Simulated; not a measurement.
**SnGeO2: the cell at several levels of theory**

Cell and atoms of SnGeO2 (litharge host) are relaxed in turn with PBE-D3(BJ) and r2SCAN+rVV10. This is a trial cell built on a prototype, not taken from a measured structure, and it needn't be the compound's ground state.

Program: an electronic-structure code. PAW datasets, plane waves, zero pressure. These are computed values for a spin-unpolarised cell that may be hypothetical; none is a measurement.

### Step 1. The structure to begin with

Space group P4mm (No. 99), tetragonal; a = 3.715 Å, c = 4.760 Å in the conventional setting, 16.42 Å³ an atom. Near Ge stand 4 O at 2.17 Å; near Sn stand 4 O at 2.17 Å; near O stand 2 Ge at 2.17 Å and 2 Sn at 2.17 Å.

As a file:

```xyz
4
Lattice="3.7149 0.0000 0.0000 0.0000 3.7149 0.0000 0.0000 0.0000 4.7603" Properties=species:S:1:pos:R:3 pbc="T T T"
Ge    0.0000    0.0000    1.1204
Sn    1.8574    1.8574    3.6398
O     1.8574    0.0000    0.0000
O     0.0000    1.8574    0.0000
```

### Step 2. Relaxing with PBE-D3(BJ)

Contents of input.yaml:

```yaml
crystal:
  lattice:
    - [3.71488584, 0.0, 0.0]
    - [0.0, 3.71488584, 0.0]
    - [0.0, 0.0, 4.76029782]
  atoms:
    - { symbol: Ge, position: [0.0, 0.0, 0.23537386] }
    - { symbol: Sn, position: [0.5, 0.5, 0.76462614] }
    - { symbol: O, position: [0.5, 0.0, 0.0] }
    - { symbol: O, position: [0.0, 0.5, 0.0] }
kpoints:
  mp_grid: { grid: [6, 6, 6] }
hamiltonian:
  xc: pbe
  dispersion: d3bj
scf:
  occupations: { method: fermi_dirac, width: 0.02 }
relax:
  f_tol: 0.005
  cell: {}
output:
  write_density: true
  write_potential: true
  elf: true
  volumetric_format: npy
```

Run with:

```
> dft run input.yaml --threads 2 --pin off --max-ram 29491MiB --backend cpu --events-out ev --progress --plain --runs-dir out
```

The log of the run:

```text
Engine: dft, x86_64-unknown-linux-gnu
Pseudopotentials: kind: paw
Pseudopotential: Ge, paw, valence charge 14, recommended cutoff 420 eV (normal), Ge.paw
Pseudopotential: Sn, paw, valence charge 14, recommended cutoff 420 eV (normal), Sn.paw
Pseudopotential: O, paw, valence charge 6, recommended cutoff 420 eV (normal), O.paw
Functional definition: PBE
  parameter kappa = 0.804
  parameter beta = 0.06672455060314922
  exchange = pbe_x(kappa = kappa, mu = beta*pi^2/3)
  correlation = pbe_c(beta = beta)
Crystal: 4 atoms, lattice volume = 65.694 Å³
Basis set: ecut = 420 eV, 1255 PW (Γ), exchange–correlation on 50×50×64 points (8 copies of the dense FFT grid, shifted against one another)
Bands: 24, of which v1, the nominal top of the filled ones, is band 20 counted from 1 (19 counted from 0)
Symmetry: 8 space group operations
Space group: P4mm (ITA 99), of the structure as read, at distance tolerance 4.0e-5 Å
k-points: 40 of 216 (time reversal used)
Non-local potential: Ge, projectors of the file, l = 0: 2, l = 1: 2, l = 2: 3, l = 3: 1
Non-local potential: Sn, projectors of the file, l = 0: 2, l = 1: 2, l = 2: 2, l = 3: 2
Non-local potential: O, projectors of the file, l = 0: 2, l = 1: 2, l = 2: 1
PAW form: soft (Blöchl's): semilocal exchange-correlation on the pseudo side does not see the compensation charge
PAW one-centre angular grid: Ge, 590 points (default); XC on 64 Gauss nodes
PAW one-centre angular grid: Sn, 590 points (default); XC on 64 Gauss nodes
PAW one-centre angular grid: O, 110 points (default); XC on 64 Gauss nodes
Initial density: superposition of atomic densities (neutral atoms: chi_scale 0, normalization atom), corrected by the library's trained network
Initial wavefunctions: pseudopotential atomic-orbital guess
Functional: x = pbe(κ = 0.804, μ = 0.2195149727645171), c = pbe(β = 0.06672455060314922)
SCF iter   1: F=—  HF=-11454.428120 eV  |F-HF|=—  |Δ(HF+E_count)|=         —  Δρ=2.38e-3  dr2=3.49e-3  ethr=1.77e-3  ⟨swp⟩=6.1  Hψ=4430  notcnv=0
preconditioner: auto → Resta (q_TF=auto, 2.512 Å⁻¹)  ε∞=3.3  [insulator: Δε(μ)=0.692 eV  Ē_g=19.027 eV  σ=0.020 eV  W_gap=1.00  n_scr=18 (ndim 8)  ℏωp=29.0 eV  f_vac=0.026  D(μ)=0.00/eV (n_scr^D=0)  ε∞_Penn≈3.3]
SCF iter   2: F=—  HF=-11454.426671 eV  |F-HF|=—  |Δ(HF+E_count)|=   1.45e-3  Δρ=1.43e-3  dr2=1.13e-3  ethr=8.71e-6  ⟨swp⟩=2.0  Hψ=2238  notcnv=0
SCF iter   3: F=—  HF=-11454.426836 eV  |F-HF|=—  |Δ(HF+E_count)|=   1.66e-4  Δρ=5.11e-4  dr2=1.07e-4  ethr=2.83e-6  ⟨swp⟩=2.0  Hψ=1920  notcnv=0
SCF iter   4: F=—  HF=-11454.426733 eV  |F-HF|=—  |Δ(HF+E_count)|=   1.03e-4  Δρ=1.94e-4  dr2=1.40e-5  ethr=2.68e-7  ⟨swp⟩=2.0  Hψ=1754  notcnv=0
SCF iter   5: F=—  HF=-11454.426729 eV  |F-HF|=—  |Δ(HF+E_count)|=   4.07e-6  Δρ=7.03e-5  dr2=2.69e-6  ethr=3.50e-8  ⟨swp⟩=2.0  Hψ=1758  notcnv=0
SCF iter   6: F=—  HF=-11454.426730 eV  |F-HF|=—  |Δ(HF+E_count)|=   2.64e-7  Δρ=3.39e-5  dr2=5.85e-7  ethr=6.72e-9  ⟨swp⟩=2.0  Hψ=1760  notcnv=0
SCF iter   7: F=-11454.426729 eV  HF=-11454.426729 eV  |F-HF|=1.70e-8  |Δ(HF+E_count)|=   1.73e-7  Δρ=1.15e-5  dr2=6.71e-8  ethr=2.50e-10  ⟨swp⟩=7.2  Hψ=6386  notcnv=0
SCF 1 converged in 7 iterations: F = -11454.426729 eV  dr2 = 6.71e-8
relax step   1: F+E_penalty+E_count = -11454.42672938 eV  Δ(F+E_penalty+E_count) = +0.000e0 eV  max|allowed force component| = 9.392e-1 eV/Å  Δτ_max = 0.0000 Å  P = -0.346 GPa  Ω = 65.694 Å³  (7 SCF iters, dr2 threshold 1.00e-7 eV, accepted)
Crystal: 4 atoms, lattice volume = 64.001 Å³
Basis set: ecut = 420 eV, 1239 PW (Γ), exchange–correlation on 50×50×64 points (8 copies of the dense FFT grid, shifted against one another)
Initial density: handed on by an earlier stage of this run
Initial wavefunctions: those handed on with the density
iter 1 solved again at ethr=2.70e-5 eV; its pass at ethr=3.10e-3 eV (dr2=1.08e-2 eV) is discarded
SCF iter   1: F=—  HF=-11454.523348 eV  |F-HF|=—  |Δ(HF+E_count)|=         —  Δρ=4.54e-3  dr2=1.11e-2  ethr=2.70e-5  ⟨swp⟩=2.0  Hψ=5801  notcnv=0
preconditioner: auto → Resta (q_TF=auto, 2.523 Å⁻¹)  ε∞=3.4  [insulator: Δε(μ)=0.656 eV  Ē_g=19.064 eV  σ=0.020 eV  W_gap=1.00  n_scr=18 (ndim 8)  ℏωp=29.4 eV  f_vac=0.016  D(μ)=0.00/eV (n_scr^D=0)  ε∞_Penn≈3.4]
SCF iter   2: F=—  HF=-11454.521590 eV  |F-HF|=—  |Δ(HF+E_count)|=   1.76e-3  Δρ=2.17e-3  dr2=2.21e-3  ethr=2.70e-5  ⟨swp⟩=2.4  Hψ=1488  notcnv=0
SCF iter   3: F=—  HF=-11454.521494 eV  |F-HF|=—  |Δ(HF+E_count)|=   9.61e-5  Δρ=1.17e-3  dr2=7.73e-4  ethr=5.53e-6  ⟨swp⟩=2.0  Hψ=1448  notcnv=0
SCF iter   4: F=—  HF=-11454.521422 eV  |F-HF|=—  |Δ(HF+E_count)|=   7.22e-5  Δρ=2.48e-4  dr2=3.66e-5  ethr=1.93e-6  ⟨swp⟩=2.0  Hψ=1231  notcnv=0
SCF iter   5: F=—  HF=-11454.521438 eV  |F-HF|=—  |Δ(HF+E_count)|=   1.66e-5  Δρ=6.46e-5  dr2=2.50e-6  ethr=9.16e-8  ⟨swp⟩=2.0  Hψ=1275  notcnv=0
SCF iter   6: F=-11454.521440 eV  HF=-11454.521441 eV  |F-HF|=1.82e-7  |Δ(HF+E_count)|=   2.43e-6  Δρ=2.11e-5  dr2=2.28e-7  ethr=1.00e-9  ⟨swp⟩=9.6  Hψ=7897  notcnv=0
SCF 2 converged in 6 iterations: F = -11454.521440 eV  dr2 = 2.28e-7
relax step   2: F+E_penalty+E_count = -11454.52144043 eV  Δ(F+E_penalty+E_count) = -9.471e-2 eV  max|allowed force component| = 4.709e-1 eV/Å  Δτ_max = 0.0543 Å  P = -0.671 GPa  Ω = 64.001 Å³  energy of the carried Pulay correction = +4.849e-3 eV  (6 SCF iters, dr2 threshold 4.00e-7 eV, accepted)
Crystal: 4 atoms, lattice volume = 63.003 Å³
Basis set: ecut = 420 eV, 1231 PW (Γ), exchange–correlation on 50×50×64 points (8 copies of the dense FFT grid, shifted against one another)
iter 1 solved again at ethr=1.40e-5 eV; its pass at ethr=3.10e-3 eV (dr2=5.59e-3 eV) is discarded
SCF iter   1: F=—  HF=-11454.550918 eV  |F-HF|=—  |Δ(HF+E_count)|=         —  Δρ=3.42e-3  dr2=5.61e-3  ethr=1.40e-5  ⟨swp⟩=1.9  Hψ=5338  notcnv=0
preconditioner: auto → Resta (q_TF=auto, 2.529 Å⁻¹)  ε∞=3.4  [insulator: Δε(μ)=0.644 eV  Ē_g=19.171 eV  σ=0.020 eV  W_gap=1.00  n_scr=18 (ndim 8)  ℏωp=29.6 eV  f_vac=0.013  D(μ)=0.00/eV (n_scr^D=0)  ε∞_Penn≈3.4]
SCF iter   2: F=—  HF=-11454.549845 eV  |F-HF|=—  |Δ(HF+E_count)|=   1.07e-3  Δρ=1.68e-3  dr2=1.35e-3  ethr=1.40e-5  ⟨swp⟩=3.0  Hψ=1832  notcnv=0
SCF iter   3: F=—  HF=-11454.549642 eV  |F-HF|=—  |Δ(HF+E_count)|=   2.03e-4  Δρ=4.52e-4  dr2=1.18e-4  ethr=3.37e-6  ⟨swp⟩=3.0  Hψ=1821  notcnv=0
SCF iter   4: F=—  HF=-11454.549674 eV  |F-HF|=—  |Δ(HF+E_count)|=   3.16e-5  Δρ=1.96e-4  dr2=2.24e-5  ethr=2.95e-7  ⟨swp⟩=2.0  Hψ=1759  notcnv=0
SCF iter   5: F=—  HF=-11454.549678 eV  |F-HF|=—  |Δ(HF+E_count)|=   4.01e-6  Δρ=9.28e-5  dr2=4.83e-6  ethr=5.60e-8  ⟨swp⟩=2.0  Hψ=1334  notcnv=0
SCF iter   6: F=-11454.549679 eV  HF=-11454.549679 eV  |F-HF|=1.88e-7  |Δ(HF+E_count)|=   5.40e-7  Δρ=2.22e-5  dr2=3.13e-7  ethr=1.00e-9  ⟨swp⟩=7.3  Hψ=6693  notcnv=0
SCF 3 converged in 6 iterations: F = -11454.549679 eV  dr2 = 3.13e-7
relax step   3: F+E_penalty+E_count = -11454.54967877 eV  Δ(F+E_penalty+E_count) = -2.824e-2 eV  max|allowed force component| = 1.112e-1 eV/Å  Δτ_max = 0.0286 Å  P = +0.516 GPa  Ω = 63.003 Å³  energy of the carried Pulay correction = +7.766e-3 eV  (6 SCF iters, dr2 threshold 4.00e-7 eV, accepted)
[... 9 lines left out ...]
relax step   4: F+E_penalty+E_count = -11454.54976844 eV  Δ(F+E_penalty+E_count) = -8.968e-5 eV  max|allowed force component| = 6.298e-2 eV/Å  Δτ_max = 0.0089 Å  P = -0.169 GPa  Ω = 63.149 Å³  energy of the carried Pulay correction = +7.337e-3 eV  (5 SCF iters, dr2 threshold 4.00e-7 eV, accepted)
[... 9 lines left out ...]
relax step   5: F+E_penalty+E_count = -11454.54942156 eV  Δ(F+E_penalty+E_count) = +3.469e-4 eV  max|allowed force component| = 2.274e-2 eV/Å  Δτ_max = 0.0060 Å  P = -0.070 GPa  Ω = 63.311 Å³  energy of the carried Pulay correction = +6.861e-3 eV  (5 SCF iters, dr2 threshold 2.48e-7 eV, accepted)
[... 9 lines left out ...]
relax step   6: F+E_penalty+E_count = -11454.54995177 eV  Δ(F+E_penalty+E_count) = -5.302e-4 eV  max|allowed force component| = 2.852e-3 eV/Å  Δτ_max = 0.0030 Å  P = +0.016 GPa  Ω = 63.153 Å³  energy of the carried Pulay correction = +7.324e-3 eV  (5 SCF iters, dr2 threshold 3.23e-8 eV, accepted)
[... 10 lines left out ...]
relax step   7: F+E_penalty+E_count = -11454.54477491 eV  Δ(F+E_penalty+E_count) = +5.177e-3 eV  max|allowed force component| = 5.385e-3 eV/Å  Δτ_max = 0.0000 Å  P = -0.119 GPa  Ω = 63.153 Å³  stress off target by 2.26e-1 GPa  SCF on the basis re-selected at this cell (its energy is not comparable with the rows above)  (6 SCF iters)
[... 10 lines left out ...]
relax step   8: F+E_penalty+E_count = -11454.54584834 eV  Δ(F+E_penalty+E_count) = -1.073e-3 eV  max|allowed force component| = 3.568e-4 eV/Å  Δτ_max = 0.0051 Å  P = -0.002 GPa  Ω = 62.859 Å³  energy of the carried Pulay correction = +8.483e-4 eV  (5 SCF iters, dr2 threshold 1.27e-7 eV, accepted)
iter 1 solved again at ethr=1.67e-7 eV; its pass at ethr=3.10e-3 eV (dr2=6.67e-5 eV) is discarded
SCF iter   1: F=—  HF=-11454.545146 eV  |F-HF|=—  |Δ(HF+E_count)|=         —  Δρ=3.22e-5  dr2=1.35e-7  ethr=1.67e-7  ⟨swp⟩=2.9  Hψ=6522  notcnv=0
preconditioner: auto → Resta (q_TF=auto, 2.530 Å⁻¹)  ε∞=3.4  [insulator: Δε(μ)=0.628 eV  Ē_g=19.147 eV  σ=0.020 eV  W_gap=1.00  n_scr=18 (ndim 8)  ℏωp=29.6 eV  f_vac=0.013  D(μ)=0.00/eV (n_scr^D=0)  ε∞_Penn≈3.4]
SCF iter   2: F=—  HF=-11454.545204 eV  |F-HF|=—  |Δ(HF+E_count)|=   5.75e-5  Δρ=1.73e-5  dr2=7.63e-8  ethr=3.37e-10  ⟨swp⟩=3.0  Hψ=1920  notcnv=0
SCF iter   3: F=—  HF=-11454.545204 eV  |F-HF|=—  |Δ(HF+E_count)|=   4.11e-8  Δρ=8.87e-6  dr2=1.08e-8  ethr=1.91e-10  ⟨swp⟩=2.0  Hψ=1243  notcnv=0
SCF iter   4: F=—  HF=-11454.545204 eV  |F-HF|=—  |Δ(HF+E_count)|=   2.15e-8  Δρ=2.29e-6  dr2=1.54e-9  ethr=2.70e-11  ⟨swp⟩=2.0  Hψ=1314  notcnv=0
SCF iter   5: F=—  HF=-11454.545204 eV  |F-HF|=—  |Δ(HF+E_count)|=   1.82e-9  Δρ=5.87e-7  dr2=2.64e-10  ethr=3.85e-12  ⟨swp⟩=2.0  Hψ=1756  notcnv=0
SCF iter   6: F=-11454.545204 eV  HF=-11454.545204 eV  |F-HF|=9.09e-12  |Δ(HF+E_count)|=  1.53e-10  Δρ=1.91e-7  dr2=2.19e-11  ethr=1.00e-12  ⟨swp⟩=4.9  Hψ=4853  notcnv=0
SCF 9 converged in 6 iterations: F = -11454.545204 eV  dr2 = 2.19e-11
relax step   9: F+E_penalty+E_count = -11454.54520381 eV  Δ(F+E_penalty+E_count) = +6.445e-4 eV  max|allowed force component| = 5.484e-4 eV/Å  Δτ_max = 0.0000 Å  P = -0.014 GPa  Ω = 62.859 Å³  stress off target by 3.39e-2 GPa  SCF on the basis re-selected at this cell (its energy is not comparable with the rows above)  (6 SCF iters)
basis re-selected at this cell: Δ(F+E_penalty+E_count) = +6.445e-4 eV, ΔP = -0.013 GPa vs the last step (what re-selecting the basis moved, of the pressure what is left beyond the Pulay correction that the steps carried, after the strain that the cell walked since its last selection, with what the two solves' SCF thresholds leave and, on support functions, any second-order correction that the steps lacked; it is no measure of the basis error at this ecutwfc). This SCF's stress stands 3.39e-2 GPa from its target on what of the cell is left free (relax.cell.stress_tol is 5.00e-2 GPa) and its largest allowed force component is 5.48e-4 eV/Å (relax.f_tol is 5.00e-3 eV/Å): within both
SCF converged after 6 iterations
Free energy (F): -11454.545204 eV
Harris-Foulkes:  -11454.545204 eV  (|F-HF|=9.09e-12)
Internal energy: -11454.545204 eV  (E = F + TS)
E sigma→0 (E₀):  -11454.545204 eV
Fermi energy:    9.565967 eV
--- Per-component energies (eV) ---
  E_band       = -232.729854
  E_kinetic    = 647.185468
  E_local      = -4012.186391  (includes V_loc(G=0)·N_el)
  E_nonlocal   = 479.852688
  E_hartree    = 1867.052397
  E_xc         = -605.486425
  E_vxc        = -348.511407  (∫ρ·V_xc dr)
  E_paw        = -6469.053526  (= ΣΔE_a)
  E_vpaw       = -733.179933  (= ΣTr[D̂ρ^β])
  E_aug_tail   = 0.005052  (compensation charges beyond the density's cutoff)
  E_ewald      = -3361.034133
  E_disp       = -0.880334  (pairwise vdW)
  E_smearing   = -0.000000  (= −TS)
  E_closure    = -0.000000  (closes the sum)
  Σ components = -11454.545204   (vs F -11454.545204, Δ=0.00e0)
--- Forces (eV/Å), atoms counted from 1 ---
  atom   1  Ge     0.00000000     0.00000000     0.00054795
  atom   2  Sn    -0.00000000    -0.00000000    -0.00051134
  atom   3  O     -0.00000000    -0.00000000    -0.00001918
  atom   4  O      0.00000000     0.00000000    -0.00001918
  max |Σ_I F_I| component: 1.75e-6 eV/Å
--- Stress (GPa, compression-positive) ---
       -0.004471       0.000000      -0.000000
        0.000000      -0.004471       0.000000
       -0.000000       0.000000      -0.033907
  P = ⅓ Tr σ = -0.0143 GPa (-0.143 kbar)
--- Band table (eV; the first three rows and the last of 40) ---
  k-point 0: bands = ["-15.3499", "-15.2708", "-15.2569", "-15.2569", "-15.2402", "-12.0786", "-11.7821", "-11.7659", "-11.7659", "-11.7407", "-10.7924", "-8.0165", "1.6852", "2.8227", "3.0806", "3.0806", "6.2267", "6.5927", "6.5927", "9.0391", "12.0368", "14.4234", "14.4861", "14.4861"]
  k-point 1: bands = ["-15.3498", "-15.2707", "-15.2570", "-15.2570", "-15.2400", "-12.0780", "-11.7821", "-11.7667", "-11.7667", "-11.7403", "-10.7789", "-8.0174", "0.9659", "3.1132", "3.1132", "3.8207", "6.1990", "6.5897", "6.5897", "8.9604", "11.6090", "13.6757", "13.6757", "14.2985"]
  k-point 2: bands = ["-15.3494", "-15.2707", "-15.2570", "-15.2570", "-15.2396", "-12.0768", "-11.7821", "-11.7683", "-11.7683", "-11.7394", "-10.7517", "-8.0190", "0.2546", "3.1799", "3.1799", "5.3176", "6.1433", "6.5825", "6.5825", "8.4715", "11.0713", "12.8669", "12.8669", "13.7121"]
  k-point 39: bands = ["-15.2873", "-15.2873", "-15.2811", "-15.2800", "-15.2260", "-12.0075", "-12.0075", "-11.8275", "-11.7780", "-11.6911", "-8.9814", "-8.9814", "-0.4273", "0.8471", "3.9791", "3.9791", "6.5286", "6.8849", "7.1938", "7.4672", "12.4162", "12.4162", "14.2134", "14.2134"]
--- Relaxed structure (7 steps of the walk, 7 accepted, 2 SCFs on fresh bases) ---
  F+E_penalty+E_count = -11454.54520381 eV   max|allowed force component| = 5.484e-4 eV/Å   (the final SCF, on the basis selected at the relaxed cell)
  cell:  # Å, volume = 62.8590 Å³
    - [3.715848496281129, 2.216431334111032e-35, -4.220085260147405e-32]
    - [2.216431334111032e-35, 3.715848496281129, 0.0]
    - [-5.40766621891504e-32, 0.0, 4.552518112603811]
  atoms:
    - { symbol: Ge, position: [2.964804934480707e-33, 0.0, 0.22857470615765701] }
    - { symbol: Sn, position: [0.5000000000000001, 0.5000000000000001, 0.7450233235446596] }
    - { symbol: O, position: [0.5000000000000001, 1.0022867662845734e-51, 0.01320098514884158] }
    - { symbol: O, position: [-7.170615650279568e-33, 0.5000000000000001, 0.01320098514884158] }
```

It took 17 s on 2 threads of AMD EPYC 7R13 (Zen 3), shared host; peak memory 0.56 GiB.

The steps:

| step | energy change (meV/atom) | largest force (eV/Å) | pressure (GPa) | volume (Å³/atom) |
| --- | --- | --- | --- | --- |
| 1 | 0.0 | 0.9392 | -0.35 | 16.423 |
| 2 | -23.7 | 0.4709 | -0.67 | 16.000 |
| 3 | -30.7 | 0.1112 | 0.52 | 15.751 |
| 4 | -30.8 | 0.0630 | -0.17 | 15.787 |
| 5 | -30.7 | 0.0227 | -0.07 | 15.828 |
| 6 | -30.8 | 0.0029 | 0.02 | 15.788 |
| 7 | -29.5 | 0.0054 | -0.12 | 15.788 |
| 8 | -29.8 | 0.0004 | 0.00 | 15.715 |
| 9 | -29.6 | 0.0005 | -0.01 | 15.715 |

Steps 7, 9 solve the same cell on a plane-wave basis chosen anew, so the energy can jump there without a move.

The table lists every geometry solved, with passes on a fresh basis, whose energies don't compare exactly with the rows above.

```
                       before   after   change
                a (Å)   3.715   3.716  +0.03 %
                c (Å)   4.760   4.553  -4.36 %
     volume (Å³/atom)  16.423  15.715  -4.32 %
shortest distance (Å)   2.169   2.101  -3.16 %
          space group    P4mm    P4mm     same
```

Density in a lattice plane of the grid's cell (edges 3.72 and 4.55 Å, at 0.000 of the third edge), which holds Ge and O.

Values in e/Å³, 12 rows by 10 columns:
```
 0.05  0.08  0.16  0.57  2.15  3.68  2.15  0.57  0.16  0.08
 0.01  0.04  0.08  0.20  0.50  0.73  0.50  0.20  0.08  0.04
 0.01  0.02  0.04  0.08  0.14  0.17  0.14  0.08  0.04  0.02
 0.03  0.04  0.04  0.05  0.07  0.07  0.07  0.05  0.04  0.04
 0.08  0.08  0.07  0.05  0.05  0.05  0.05  0.05  0.07  0.08
 0.24  0.21  0.13  0.08  0.05  0.04  0.05  0.08  0.13  0.21
 0.75  0.54  0.28  0.12  0.06  0.04  0.06  0.12  0.28  0.54
 7.17  2.55  0.57  0.19  0.09  0.07  0.09  0.19  0.57  2.55
46.55 11.15  1.00  0.29  0.23  0.24  0.23  0.29  1.00 11.15
24.30  6.46  0.83  0.50  0.86  1.22  0.86  0.50  0.83  6.46
 1.44  0.82  0.46  0.91  3.22  5.30  3.22  0.91  0.46  0.82
 0.19  0.20  0.29  1.07  4.66  7.38  4.66  1.07  0.29  0.20
```
Columns run along the first of these edges and rows up along the second, over one cell in 10 and 12 even steps from the bottom left corner. Atoms in the plane (fractional): Ge at (0.00, 0.23), O at (0.50, 0.01).

ELF in the same plane.

Ten even steps from ' ' (0.02) to '@' (0.84):
```
........--**%%@@%%######%%@@%%**--......
      ..::==##%%@@@@@@@@@@%%##==::..    
        ..--++**%%%%%%%%%%**++--..      
          ..::--++++**++++--::..        
              ..::::::::::..            
                    ..                  
......                              ....
**++==--....                  ....--==++
@@@@%%**==::..              ..::==**%%@@
@@@@@@@@##==::..          ..::==##@@@@@@
%%%%%%%%%%**==..          ..==**%%%%%%%%
****######**==::          ::==**######**
----==****++==::..      ..::==++****==--
    ..==++==--::..........::--==++==..  
      ::----::::--======--::::----::    
      ::------++**######**++------::    
    ..::----++##@@@@@@@@@@##++----::..  
....::::--==##@@@@%%%%%%@@@@##==--::::..
::::::::--**%%@@%%**++**%%@@%%**--::::::
......::--**%%@@##++--++##@@%%**--::....
```
Columns run along the first of these edges and rows up along the second, over one cell in 20 and 20 even steps from the bottom left corner. Atoms in the plane (fractional): Ge at (0.00, 0.23), O at (0.50, 0.01).

Both are smooth fields of the valence electrons: close to the nuclei they are not physical.

The highest ELF values outside the cores: 0.87 beside Ge, off the lines to its neighbours, 1.3 Å from Ge; 0.84 in the shell around O, 0.6 Å from O; 0.75 beside Sn, off the lines to its neighbours, 1.4 Å from Sn.

(Continued in part 2 of 2.)
